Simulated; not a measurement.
# H on a two-dimensional sheet of GaP of the honeycomb type: a probe moved over the surface at fixed height, part 2 of 3

A grid of calculations on H on a two-dimensional sheet of GaP of the honeycomb type (2 atoms of substrate and one adsorbate in a 1 × 1 cell), to see where the energy is lowest and how it rises around there.

DFT PBE+D3(BJ), scalar-relativistic, plane waves, PAW. The steps go on from the part before.

## 6. The run at (4/6, 2/6) of the map's two axes

File input.yaml:

```yaml
crystal:
  lattice:
    - [3.881207887, 0.0, 0.0]
    - [-1.9406039435, 3.3612246275, 0.0]
    - [0.0, 0.0, 17.4968054408]
  atoms:
    - { symbol: Ga, position: [0.3333333333, 0.6666666667, 0.2512918976] }
    - { symbol: P, position: [0.6666666667, 0.3333333333, 0.228613161] }
    - { symbol: H, position: [1.0, 1.0, 0.4113211103], spin: 1.0 }
basis:
  ecutwfc: 420
kpoints:
  mp_grid: { grid: [9, 9, 1] }
hamiltonian:
  xc: pbe
  pseudopotentials: { kind: paw, paw: { folder: soft_1 } }
  dispersion: d3bj
scf:
  occupations: { method: gaussian, width: 0.05 }
output:
  forces: true
  eigenvalues: true
  populations: true
magnetization:
  spin_polarized: true
efield:
  axis: 3
  dipole_correction: true
  ramp_width: 0.04
```

On the command line:

```console
dft run input.yaml --threads 1 --pin off --max-ram 3072MiB --backend cpu --events-out ev --progress --plain --runs-dir out
```

What it wrote:

```text
Warning: RAYON_NUM_THREADS=1 ignored (pool sized by the plan → 1); use --threads N
[... 10 set-up lines as earlier in the session ...]
Crystal: 3 atoms, lattice volume = 228.257 Å³
Basis set: ecut = 420 eV, 4487 PW (Γ), exchange–correlation on 54×54×240 points (8 copies of the dense FFT grid, shifted against one another)
Bands: 14, of which v1, the nominal top of the filled ones, is band 10 counted from 1 (9 counted from 0)
[... 1 set-up line as earlier in the session ...]
k-points: 12 of 81 (time reversal used)
[... 7 set-up lines as earlier in the session ...]
Starting moments: Σ|m| = 1 μB on 1 of 3 sites
[... 2 set-up lines as earlier in the session ...]
SCF iter   1: F=—  HF=-4553.070489 eV  |F-HF|=—  |Δ(HF+E_count)|=         —  Δρ=1.13e-2 (↑1.13e-2 ↓1.07e-2)  dr2=1.73e0  dr2_m=6.75e-3  M=1.000 μB ∫|m|=1.004 μB  β_m=1.00  ethr=3.10e-3  p=-0.000 e·Å  D=-1.27e-6 V/Å  ΔV_dip=0.00 eV  dr2_dipole=4.23e-2  V_vac-E_F(+/−)=6.09/6.09 eV  ⟨swp⟩=8.8  Hψ=2752  notcnv=0
efield: sawtooth ramp at fractional position 0.8000 (placed from the atoms, in the widest stretch of the axis that holds none; the zero of the levels goes with the place), width 0.0400; the density the first Hamiltonian is built on has a dipole p = -0.000 e·Å; the dipole correction subtracts the counter field D = -1.27e-6 V/Å, which shifts the + side's vacuum level by +0.00 eV against the − side's; the planar-averaged density in the ramp window peaks in size at 2.1e-6 e/Å³
preconditioner: auto → none  [insulator: Δε(μ)=1.938 eV  Ē_g=13.891 eV  σ=0.050 eV  W_gap=1.00  n_scr=10 (ndim 8)  ℏωp=10.7 eV  f_vac=0.630  D(μ)=0.00/eV (n_scr^D=0)  ε∞_Penn≈1.6]
SCF iter   2: F=—  HF=-4552.675240 eV  |F-HF|=—  |Δ(HF+E_count)|=   3.95e-1  Δρ=6.36e-3 (↑6.36e-3 ↓6.01e-3)  dr2=3.12e-1  dr2_m=2.30e-3  M=1.000 μB ∫|m|=1.012 μB  β_m=1.00  ethr=3.10e-3  p=0.098 e·Å  D=7.77e-2 V/Å  ΔV_dip=-1.36 eV  dr2_dipole=1.35e-2  V_vac-E_F(+/−)=4.50/5.86 eV  ⟨swp⟩=3.4  Hψ=863  notcnv=0  defer=12  κ⁻¹=1.0e0(r=1)
SCF iter   3: F=—  HF=-4552.631117 eV  |F-HF|=—  |Δ(HF+E_count)|=   4.41e-2  Δρ=4.18e-3 (↑4.18e-3 ↓3.91e-3)  dr2=9.85e-2  dr2_m=9.35e-4  M=1.000 μB ∫|m|=1.015 μB  β_m=1.00  ethr=1.64e-3  p=0.040 e·Å  D=3.20e-2 V/Å  ΔV_dip=-0.56 eV  dr2_dipole=1.03e-3  V_vac-E_F(+/−)=4.60/5.16 eV  ⟨swp⟩=2.9  Hψ=646  notcnv=0  defer=12  κ⁻¹=1.1e-1(r=2)
SCF iter   4: F=—  HF=-4552.624366 eV  |F-HF|=—  |Δ(HF+E_count)|=   6.75e-3  Δρ=2.10e-3 (↑2.10e-3 ↓2.01e-3)  dr2=2.01e-2  dr2_m=2.21e-4  M=1.000 μB ∫|m|=1.018 μB  β_m=1.00  ethr=5.18e-4  p=0.050 e·Å  D=3.95e-2 V/Å  ΔV_dip=-0.69 eV  dr2_dipole=5.65e-6  V_vac-E_F(+/−)=4.26/4.95 eV  ⟨swp⟩=2.6  Hψ=495  notcnv=0  defer=12  κ⁻¹=6.4e-3(r=3)
SCF iter   5: F=—  HF=-4552.625148 eV  |F-HF|=—  |Δ(HF+E_count)|=   7.83e-4  Δρ=2.66e-4 (↑2.66e-4 ↓2.52e-4)  dr2=3.74e-4  dr2_m=1.17e-6  M=1.000 μB ∫|m|=1.018 μB  β_m=1.20  ethr=1.06e-4  p=0.049 e·Å  D=3.92e-2 V/Å  ΔV_dip=-0.69 eV  dr2_dipole=1.67e-6  V_vac-E_F(+/−)=4.20/4.89 eV  ⟨swp⟩=2.6  Hψ=591  notcnv=0  defer=12
Mixer restart at iter 5: flushing history
spin-set hold released at iteration 5 (site moments contracting): the magnetisation degrees of freedom join the quasi-Newton model from the next iteration; the mixer history was flushed
SCF iter   6: F=—  HF=-4552.625803 eV  |F-HF|=—  |Δ(HF+E_count)|=   6.55e-4  Δρ=2.17e-4 (↑2.15e-4 ↓2.17e-4)  dr2=1.89e-4  dr2_m=5.31e-8  M=1.000 μB ∫|m|=1.019 μB  β_m=1.20  ethr=1.97e-6  p=0.049 e·Å  D=3.87e-2 V/Å  ΔV_dip=-0.68 eV  dr2_dipole=4.88e-7  V_vac-E_F(+/−)=4.22/4.89 eV  ⟨swp⟩=2.0  Hψ=570  notcnv=0  defer=12  κ⁻¹=1.0e0(r=1)
density mixer auto → broyden: gapped, with few screened modes (density of states about μ 0.04 of a free-electron gas's, 10 screened modes)
SCF iter   7: F=—  HF=-4552.626752 eV  |F-HF|=—  |Δ(HF+E_count)|=   9.48e-4  Δρ=1.15e-4 (↑1.15e-4 ↓1.12e-4)  dr2=4.59e-5  dr2_m=9.34e-8  M=1.000 μB ∫|m|=1.019 μB  β_m=1.20  ethr=9.95e-7  p=0.048 e·Å  D=3.82e-2 V/Å  ΔV_dip=-0.67 eV  dr2_dipole=5.15e-7  V_vac-E_F(+/−)=4.23/4.90 eV  ⟨swp⟩=2.0  Hψ=462  notcnv=0  defer=12  κ⁻¹=2.4e-1(r=2)
SCF iter   8: F=—  HF=-4552.627153 eV  |F-HF|=—  |Δ(HF+E_count)|=   4.01e-4  Δρ=2.71e-5 (↑2.27e-5 ↓2.71e-5)  dr2=3.89e-6  dr2_m=2.89e-8  M=1.000 μB ∫|m|=1.019 μB  β_m=1.20  ethr=2.41e-7  p=0.047 e·Å  D=3.76e-2 V/Å  ΔV_dip=-0.66 eV  dr2_dipole=1.76e-9  V_vac-E_F(+/−)=4.25/4.91 eV  ⟨swp⟩=2.2  Hψ=485  notcnv=0  defer=12  κ⁻¹=2.1e-2(r=3)
SCF iter   9: F=—  HF=-4552.627154 eV  |F-HF|=—  |Δ(HF+E_count)|=   1.38e-6  Δρ=1.23e-5 (↑1.23e-5 ↓1.10e-5)  dr2=9.41e-7  dr2_m=3.86e-9  M=1.000 μB ∫|m|=1.019 μB  β_m=1.20  ethr=2.05e-8  p=0.047 e·Å  D=3.76e-2 V/Å  ΔV_dip=-0.66 eV  dr2_dipole=8.68e-8  V_vac-E_F(+/−)=4.25/4.91 eV  ⟨swp⟩=2.5  Hψ=414  notcnv=0  defer=12  κ⁻¹=1.4e-2(r=4)
SCF iter  10: F=—  HF=-4552.627154 eV  |F-HF|=—  |Δ(HF+E_count)|=   3.59e-7  Δρ=3.24e-6 (↑3.24e-6 ↓3.00e-6)  dr2=6.42e-8  dr2_m=2.17e-9  M=1.000 μB ∫|m|=1.019 μB  β_m=1.20  ethr=5.26e-10  p=0.047 e·Å  D=3.74e-2 V/Å  ΔV_dip=-0.65 eV  dr2_dipole=1.54e-9  V_vac-E_F(+/−)=4.25/4.91 eV  ⟨swp⟩=8.6  Hψ=2010  notcnv=0  κ⁻¹=5.0e-4(r=5)
SCF iter  11: F=-4552.627155 eV  HF=-4552.627155 eV  |F-HF|=2.78e-7  |Δ(HF+E_count)|=   2.57e-7  Δρ=1.62e-6 (↑1.56e-6 ↓1.62e-6)  dr2=1.79e-8  dr2_m=1.07e-10  M=1.000 μB ∫|m|=1.019 μB  ethr=3.38e-10  p=0.047 e·Å  D=3.74e-2 V/Å  ΔV_dip=-0.65 eV  dr2_dipole=3.63e-11  V_vac-E_F(+/−)=4.25/4.91 eV  ⟨swp⟩=5.5  Hψ=1409  notcnv=0
SCF 1 converged in 11 iterations: F = -4552.627155 eV  dr2 = 1.79e-8
this state was not tested for a lower state beside it, because the mixer in use, unlike msr1, does not test its closes by its own steps (another_mixer; see scf.mixing.algorithm and scf.lower_state_search)
SCF converged after 11 iterations
Magnetization: 1.0000 μB (10.0000 up, 9.0000 down)
Absolute magnetization: 1.0191 μB (∫|ρ↑−ρ↓|, with the PAW one-centre terms)
Spin contamination: 0.0013 ħ² per cell (⟨S²⟩ above its minimum at these occupations)
Per-site moments (μB) at R_I (Å): [(-0.00016442942843033622, 0.9387173943077248), (0.020704970022699113, 0.9387173943077248), (0.9137683558658803, 1.479332102198778)]
Free energy (F): -4552.627155 eV
Harris-Foulkes:  -4552.627155 eV  (|F-HF|=2.78e-7)
Internal energy: -4552.627155 eV  (E = F + TS)
E sigma→0 (E₀):  -4552.627155 eV
Fermi energy:    -2.262327 eV
Dipole field:    D = 0.037410 V/Å  (p = 0.047190 e·Å, saw-weighted, corrected)
Work function:   Φ+ = 4.2530 eV   Φ− = 4.9076 eV
Levels:          The Fermi level and band energies are counted from a zero that moves with the ramp; work functions are not
--- Per-component energies (eV) ---
  E_band       = -240.251134
  E_kinetic    = 190.400828
  E_local      = -7000.471643  (includes V_loc(G=0)·N_el)
  E_nonlocal   = -60.669465
  E_hartree    = 3584.064615
  E_xc         = -143.003321
  E_vxc        = -125.457724  (∫ρ·V_xc dr)
  E_paw        = -2548.892673  (= ΣΔE_a)
  E_vpaw       = -413.006606  (= ΣTr[D̂ρ^β])
  E_aug_tail   = -0.000969  (compensation charges beyond the density's cutoff)
  E_efield     = 0.000883  (sawtooth field / dipole correction)
  E_vefield    = 0.825323  (∫n·V_field dr)
  E_ewald      = 1426.254922
  E_disp       = -0.310330  (pairwise vdW)
  E_smearing   = -0.000000  (= −TS)
  E_closure    = 0.000000  (closes the sum)
  Σ components = -4552.627155   (vs F -4552.627155, Δ=0.00e0)
--- Forces (eV/Å), atoms counted from 1 ---
  atom   1  Ga     0.00000000     0.00000000     0.05544151
  atom   2  P      0.00000000     0.00000000     0.00264050
  atom   3  H     -0.00000000    -0.00000000    -0.05808773
  max |Σ_I F_I| component: 5.73e-6 eV/Å
--- Band table (eV; the first three rows and the last of 24) ---
  k-point 0 ↑: bands = ["-17.6008", "-17.4714", "-17.4714", "-17.4085", "-17.4085", "-14.1275", "-6.4499", "-4.9031", "-3.5299", "-3.5299", "-1.3120", "1.4635", "1.7685", "1.7844"]
  k-point 1 ↑: bands = ["-17.5944", "-17.4745", "-17.4670", "-17.4105", "-17.4068", "-14.0005", "-6.3719", "-4.9581", "-4.4911", "-3.7674", "-0.4614", "1.5248", "1.7692", "1.9168"]
  k-point 2 ↑: bands = ["-17.5811", "-17.4804", "-17.4575", "-17.4154", "-17.4007", "-13.6292", "-6.5900", "-5.9718", "-4.4521", "-4.2602", "-0.1921", "1.3332", "2.1874", "2.4867"]
  k-point 11 ↓: bands = ["-17.5420", "-17.4934", "-17.4516", "-17.4190", "-17.3893", "-12.0315", "-9.2744", "-6.6949", "-3.0725", "-0.9668", "0.5547", "3.1662", "3.3531", "4.2926"]
--- Löwdin populations: 3 sites ---
  site symbol       q [e]    m [muB]
     0     Ga     12.8039    -0.0146
     1      P      5.1371     0.0436
     2      H      0.9860     0.9688
  spilling = 0.003841 (of n_electrons = 19.000000)
```

It took 14 s on 1 thread of Intel Xeon Platinum 8259CL at 2.50GHz (Skylake/Cascade Lake), shared host; peak memory 0.45 GiB.

This gives gap on the mesh 1.62 eV; ionisation potential 5.06 eV (top face), 5.72 eV (bottom face); electron affinity 3.44 eV (top face), 4.10 eV (bottom face); dipole along +c 0.047 e·Å per cell.

## 7. The run at (0/6, 1/6) of the map's two axes

Edit input.yaml of step 6 so:

```diff
@@ -8,3 +8,3 @@
     - { symbol: P, position: [0.6666666667, 0.3333333333, 0.228613161] }
-    - { symbol: H, position: [1.0, 1.0, 0.4113211103], spin: 1.0 }
+    - { symbol: H, position: [0.3333333333, 0.8333333333, 0.4113211103], spin: 1.0 }
 basis:
```

On the command line:

```console
dft run input.yaml --threads 1 --pin off --max-ram 3072MiB --backend cpu --events-out ev --progress --plain --runs-dir out
```

What it wrote (excerpt; [...] marks lines left out):

```text
[...]
this state was not tested for a lower state beside it, because the mixer in use, unlike msr1, does not test its closes by its own steps (another_mixer; see scf.mixing.algorithm and scf.lower_state_search)
SCF converged after 12 iterations
an eigenvalue changed by more than its tolerance at an iteration that met the thresholds in force, so the SCF went on 1 time: the last check found none over its tolerance
[...]
--- Band table (eV; the first three rows and the last of 82) ---
  k-point 0 ↑: bands = ["-17.6169", "-17.4925", "-17.4911", "-17.4267", "-17.4253", "-14.1706", "-6.5556", "-4.8341", "-3.5685", "-3.5667", "-1.3401", "1.4411", "1.7313", "1.7605"]
[...]
--- Löwdin populations: 3 sites ---
  site symbol       q [e]    m [muB]
     0     Ga     12.8115    -0.0386
     1      P      5.1328     0.1110
     2      H      0.9806     0.9251
  spilling = 0.003952 (of n_electrons = 19.000000)
```

It took 45 s on 1 thread of Intel Xeon Platinum 8259CL at 2.50GHz (Skylake/Cascade Lake), shared host; peak memory 0.59 GiB.

Read from this run: gap on the mesh 1.22 eV; ionisation potential 5.08 eV (top face), 5.67 eV (bottom face); electron affinity 3.86 eV (top face), 4.44 eV (bottom face); dipole along +c 0.042 e·Å per cell.

## 8. Grid point (0/6, 3/6) of the map's two axes

Edit input.yaml of step 7 so:

```diff
@@ -8,3 +8,3 @@
     - { symbol: P, position: [0.6666666667, 0.3333333333, 0.228613161] }
-    - { symbol: H, position: [0.3333333333, 0.8333333333, 0.4113211103], spin: 1.0 }
+    - { symbol: H, position: [0.3333333333, 1.1666666667, 0.4113211103], spin: 1.0 }
 basis:
```

On the command line:

```console
dft run input.yaml --threads 1 --pin off --max-ram 3072MiB --backend cpu --events-out ev --progress --plain --runs-dir out
```

What it wrote:

```text
Warning: RAYON_NUM_THREADS=1 ignored (pool sized by the plan → 1); use --threads N
[... 10 set-up lines as earlier in the session ...]
Crystal: 3 atoms, lattice volume = 228.257 Å³
Basis set: ecut = 420 eV, 4487 PW (Γ), exchange–correlation on 54×54×240 points (8 copies of the dense FFT grid, shifted against one another)
Bands: 14, of which v1, the nominal top of the filled ones, is band 10 counted from 1 (9 counted from 0)
Symmetry: 2 space group operations
k-points: 25 of 81 (time reversal used)
[... 7 set-up lines as earlier in the session ...]
Starting moments: Σ|m| = 1 μB on 1 of 3 sites
[... 2 set-up lines as earlier in the session ...]
SCF iter   1: F=—  HF=-4553.061566 eV  |F-HF|=—  |Δ(HF+E_count)|=         —  Δρ=1.14e-2 (↑1.14e-2 ↓1.06e-2)  dr2=1.72e0  dr2_m=6.94e-3  M=1.000 μB ∫|m|=1.006 μB  β_m=1.00  ethr=3.10e-3  p=-0.000 e·Å  D=-1.27e-6 V/Å  ΔV_dip=0.00 eV  dr2_dipole=3.85e-2  V_vac-E_F(+/−)=6.01/6.01 eV  ⟨swp⟩=9.1  Hψ=5875  notcnv=0
efield: sawtooth ramp at fractional position 0.8000 (placed from the atoms, in the widest stretch of the axis that holds none; the zero of the levels goes with the place), width 0.0400; the density the first Hamiltonian is built on has a dipole p = -0.000 e·Å; the dipole correction subtracts the counter field D = -1.27e-6 V/Å, which shifts the + side's vacuum level by +0.00 eV against the − side's; the planar-averaged density in the ramp window peaks in size at 2.1e-6 e/Å³
preconditioner: auto → none  [insulator: Δε(μ)=1.826 eV  Ē_g=13.885 eV  σ=0.050 eV  W_gap=1.00  n_scr=10 (ndim 8)  ℏωp=10.7 eV  f_vac=0.630  D(μ)=0.00/eV (n_scr^D=0)  ε∞_Penn≈1.6]
SCF iter   2: F=—  HF=-4552.669220 eV  |F-HF|=—  |Δ(HF+E_count)|=   3.92e-1  Δρ=6.40e-3 (↑6.40e-3 ↓6.00e-3)  dr2=3.13e-1  dr2_m=2.40e-3  M=1.000 μB ∫|m|=1.019 μB  β_m=1.00  ethr=3.10e-3  p=0.094 e·Å  D=7.42e-2 V/Å  ΔV_dip=-1.30 eV  dr2_dipole=1.55e-2  V_vac-E_F(+/−)=4.54/5.84 eV  ⟨swp⟩=3.4  Hψ=1815  notcnv=0  defer=25  κ⁻¹=1.0e0(r=1)
SCF iter   3: F=—  HF=-4552.626523 eV  |F-HF|=—  |Δ(HF+E_count)|=   4.27e-2  Δρ=4.21e-3 (↑4.21e-3 ↓3.93e-3)  dr2=9.96e-2  dr2_m=9.55e-4  M=1.000 μB ∫|m|=1.024 μB  β_m=1.00  ethr=1.65e-3  p=0.032 e·Å  D=2.54e-2 V/Å  ΔV_dip=-0.44 eV  dr2_dipole=7.86e-4  V_vac-E_F(+/−)=4.70/5.15 eV  ⟨swp⟩=2.9  Hψ=1324  notcnv=0  defer=25  κ⁻¹=1.1e-1(r=2)
SCF iter   4: F=—  HF=-4552.620550 eV  |F-HF|=—  |Δ(HF+E_count)|=   5.97e-3  Δρ=2.10e-3 (↑2.10e-3 ↓2.01e-3)  dr2=2.03e-2  dr2_m=1.85e-4  M=1.000 μB ∫|m|=1.027 μB  β_m=1.00  ethr=5.24e-4  p=0.038 e·Å  D=3.01e-2 V/Å  ΔV_dip=-0.53 eV  dr2_dipole=2.30e-5  V_vac-E_F(+/−)=4.44/4.96 eV  ⟨swp⟩=2.7  Hψ=1103  notcnv=0  defer=25  κ⁻¹=6.5e-3(r=3)
SCF iter   5: F=—  HF=-4552.621207 eV  |F-HF|=—  |Δ(HF+E_count)|=   6.57e-4  Δρ=2.65e-4 (↑2.65e-4 ↓2.54e-4)  dr2=3.47e-4  dr2_m=2.87e-6  M=1.000 μB ∫|m|=1.029 μB  β_m=1.20  ethr=1.07e-4  p=0.034 e·Å  D=2.72e-2 V/Å  ΔV_dip=-0.48 eV  dr2_dipole=5.45e-7  V_vac-E_F(+/−)=4.43/4.90 eV  ⟨swp⟩=2.6  Hψ=1140  notcnv=0  defer=25
Mixer restart at iter 5: flushing history
spin-set hold released at iteration 5 (site moments contracting): the magnetisation degrees of freedom join the quasi-Newton model from the next iteration; the mixer history was flushed
SCF iter   6: F=—  HF=-4552.621730 eV  |F-HF|=—  |Δ(HF+E_count)|=   5.23e-4  Δρ=2.15e-4 (↑2.15e-4 ↓2.14e-4)  dr2=1.83e-4  dr2_m=1.33e-7  M=1.000 μB ∫|m|=1.029 μB  β_m=1.20  ethr=1.82e-6  p=0.034 e·Å  D=2.69e-2 V/Å  ΔV_dip=-0.47 eV  dr2_dipole=9.95e-7  V_vac-E_F(+/−)=4.44/4.91 eV  ⟨swp⟩=2.0  Hψ=1185  notcnv=0  defer=25  κ⁻¹=1.0e0(r=1)
density mixer auto → broyden: gapped, with few screened modes (density of states about μ 0.05 of a free-electron gas's, 10 screened modes)
SCF iter   7: F=—  HF=-4552.622183 eV  |F-HF|=—  |Δ(HF+E_count)|=   4.53e-4  Δρ=1.12e-4 (↑1.12e-4 ↓1.12e-4)  dr2=4.58e-5  dr2_m=5.21e-8  M=1.000 μB ∫|m|=1.030 μB  β_m=1.20  ethr=9.65e-7  p=0.033 e·Å  D=2.62e-2 V/Å  ΔV_dip=-0.46 eV  dr2_dipole=7.55e-8  V_vac-E_F(+/−)=4.46/4.92 eV  ⟨swp⟩=2.1  Hψ=888  notcnv=0  defer=25  κ⁻¹=3.2e-1(r=2)
SCF iter   8: F=—  HF=-4552.622292 eV  |F-HF|=—  |Δ(HF+E_count)|=   1.08e-4  Δρ=3.23e-5 (↑3.19e-5 ↓3.23e-5)  dr2=4.94e-6  dr2_m=1.34e-8  M=1.000 μB ∫|m|=1.030 μB  β_m=1.20  ethr=2.41e-7  p=0.033 e·Å  D=2.62e-2 V/Å  ΔV_dip=-0.46 eV  dr2_dipole=1.17e-7  V_vac-E_F(+/−)=4.46/4.92 eV  ⟨swp⟩=2.2  Hψ=930  notcnv=0  defer=25  κ⁻¹=1.0e-1(r=3)
SCF iter   9: F=—  HF=-4552.622295 eV  |F-HF|=—  |Δ(HF+E_count)|=   3.83e-6  Δρ=1.27e-5 (↑1.23e-5 ↓1.27e-5)  dr2=9.36e-7  dr2_m=1.44e-9  M=1.000 μB ∫|m|=1.029 μB  β_m=1.20  ethr=2.60e-8  p=0.033 e·Å  D=2.61e-2 V/Å  ΔV_dip=-0.46 eV  dr2_dipole=2.36e-9  V_vac-E_F(+/−)=4.46/4.92 eV  ⟨swp⟩=2.6  Hψ=905  notcnv=0  defer=25  κ⁻¹=7.3e-3(r=4)
iter 10 met the thresholds in force, and the SCF goes on: an eigenvalue changes by 0.55 meV, over its tolerance of 0.50 meV (output.eigenvalues, Limitations)
SCF iter  10: F=-4552.622296 eV  HF=-4552.622296 eV  |F-HF|=4.20e-8  |Δ(HF+E_count)|=   7.61e-7  Δρ=3.11e-6 (↑2.57e-6 ↓3.11e-6)  dr2=5.48e-8  dr2_m=1.18e-9  M=1.000 μB ∫|m|=1.029 μB  β_m=1.20  ethr=5.26e-10  p=0.033 e·Å  D=2.61e-2 V/Å  ΔV_dip=-0.46 eV  dr2_dipole=1.27e-9  V_vac-E_F(+/−)=4.46/4.92 eV  ⟨swp⟩=8.6  Hψ=4115  notcnv=0  κ⁻¹=4.8e-4(r=5)
SCF iter  11: F=-4552.622296 eV  HF=-4552.622296 eV  |F-HF|=1.03e-8  |Δ(HF+E_count)|=   6.57e-8  Δρ=1.21e-6 (↑1.20e-6 ↓1.21e-6)  dr2=9.21e-9  dr2_m=6.97e-11  M=1.000 μB ∫|m|=1.029 μB  ethr=2.88e-10  p=0.033 e·Å  D=2.61e-2 V/Å  ΔV_dip=-0.46 eV  dr2_dipole=3.07e-10  V_vac-E_F(+/−)=4.46/4.92 eV  ⟨swp⟩=3.2  Hψ=2534  notcnv=0
SCF 1 converged in 11 iterations: F = -4552.622296 eV  dr2 = 9.21e-9
this state was not tested for a lower state beside it, because the mixer in use, unlike msr1, does not test its closes by its own steps (another_mixer; see scf.mixing.algorithm and scf.lower_state_search)
SCF converged after 11 iterations
an eigenvalue changed by more than its tolerance at an iteration that met the thresholds in force, so the SCF went on 1 time: the last check found none over its tolerance
Magnetization: 1.0000 μB (10.0000 up, 9.0000 down)
Absolute magnetization: 1.0301 μB (∫|ρ↑−ρ↓|, with the PAW one-centre terms)
Spin contamination: 0.0021 ħ² per cell (⟨S²⟩ above its minimum at these occupations)
Per-site moments (μB) at R_I (Å): [(-0.0002782112353388924, 0.9387173942174197), (0.029368602656926427, 0.9387173942174197), (0.8843873749109555, 1.397326905028652)]
Free energy (F): -4552.622296 eV
Harris-Foulkes:  -4552.622296 eV  (|F-HF|=1.03e-8)
Internal energy: -4552.622296 eV  (E = F + TS)
E sigma→0 (E₀):  -4552.622296 eV
Fermi energy:    -2.360857 eV
Dipole field:    D = 0.026152 V/Å  (p = 0.032988 e·Å, saw-weighted, corrected)
Work function:   Φ+ = 4.4606 eV   Φ− = 4.9182 eV
Levels:          The Fermi level and band energies are counted from a zero that moves with the ramp; work functions are not
--- Per-component energies (eV) ---
  E_band       = -241.760432
  E_kinetic    = 190.407213
  E_local      = -7000.073478  (includes V_loc(G=0)·N_el)
  E_nonlocal   = -60.666196
  E_hartree    = 3583.228748
  E_xc         = -142.987982
  E_vxc        = -125.441550  (∫ρ·V_xc dr)
  E_paw        = -2548.898409  (= ΣΔE_a)
  E_vpaw       = -413.016364  (= ΣTr[D̂ρ^β])
  E_aug_tail   = -0.000934  (compensation charges beyond the density's cutoff)
  E_efield     = 0.000431  (sawtooth field / dipole correction)
  E_vefield    = 0.576575  (∫n·V_field dr)
  E_ewald      = 1426.678213
  E_disp       = -0.309902  (pairwise vdW)
  E_smearing   = -0.000000  (= −TS)
  E_closure    = 0.000000  (closes the sum)
  Σ components = -4552.622296   (vs F -4552.622296, Δ=0.00e0)
--- Forces (eV/Å), atoms counted from 1 ---
  atom   1  Ga    -0.01055667    -0.00609489     0.07127398
  atom   2  P      0.01935102     0.01117232    -0.01192465
  atom   3  H     -0.00879431    -0.00507740    -0.05937441
  max |Σ_I F_I| component: 2.51e-5 eV/Å
--- Band table (eV; the first three rows and the last of 50) ---
  k-point 0 ↑: bands = ["-17.6930", "-17.5636", "-17.5632", "-17.5005", "-17.5005", "-14.2213", "-6.4311", "-4.8903", "-3.6231", "-3.6220", "-1.4107", "1.4618", "1.6868", "1.6946"]
  k-point 1 ↑: bands = ["-17.6865", "-17.5664", "-17.5590", "-17.5025", "-17.4988", "-14.0944", "-6.3477", "-5.0005", "-4.5337", "-3.8583", "-0.5562", "1.4873", "1.7235", "1.9442"]
  k-point 2 ↑: bands = ["-17.6732", "-17.5724", "-17.5496", "-17.5074", "-17.4927", "-13.7236", "-6.6415", "-5.9848", "-4.4536", "-4.3377", "-0.2802", "1.1969", "2.2485", "2.4272"]
  k-point 24 ↓: bands = ["-17.6550", "-17.5753", "-17.5405", "-17.5140", "-17.4738", "-12.4068", "-9.3266", "-5.6173", "-3.5335", "-1.2169", "-0.0084", "0.8274", "3.3111", "4.2413"]
--- Löwdin populations: 3 sites ---
  site symbol       q [e]    m [muB]
     0     Ga     12.7929    -0.0215
     1      P      5.1369     0.0599
     2      H      0.9960     0.9594
  spilling = 0.003907 (of n_electrons = 19.000000)
```

Wall time 25 s (1 thread of Intel Xeon Platinum 8259CL at 2.50GHz (Skylake/Cascade Lake), shared host); peak memory 0.51 GiB.

Read from this run: gap on the mesh 1.59 eV; ionisation potential 5.26 eV (top face), 5.71 eV (bottom face); electron affinity 3.67 eV (top face), 4.12 eV (bottom face); dipole along +c 0.033 e·Å per cell.

(Continued in part 3 of 3.)
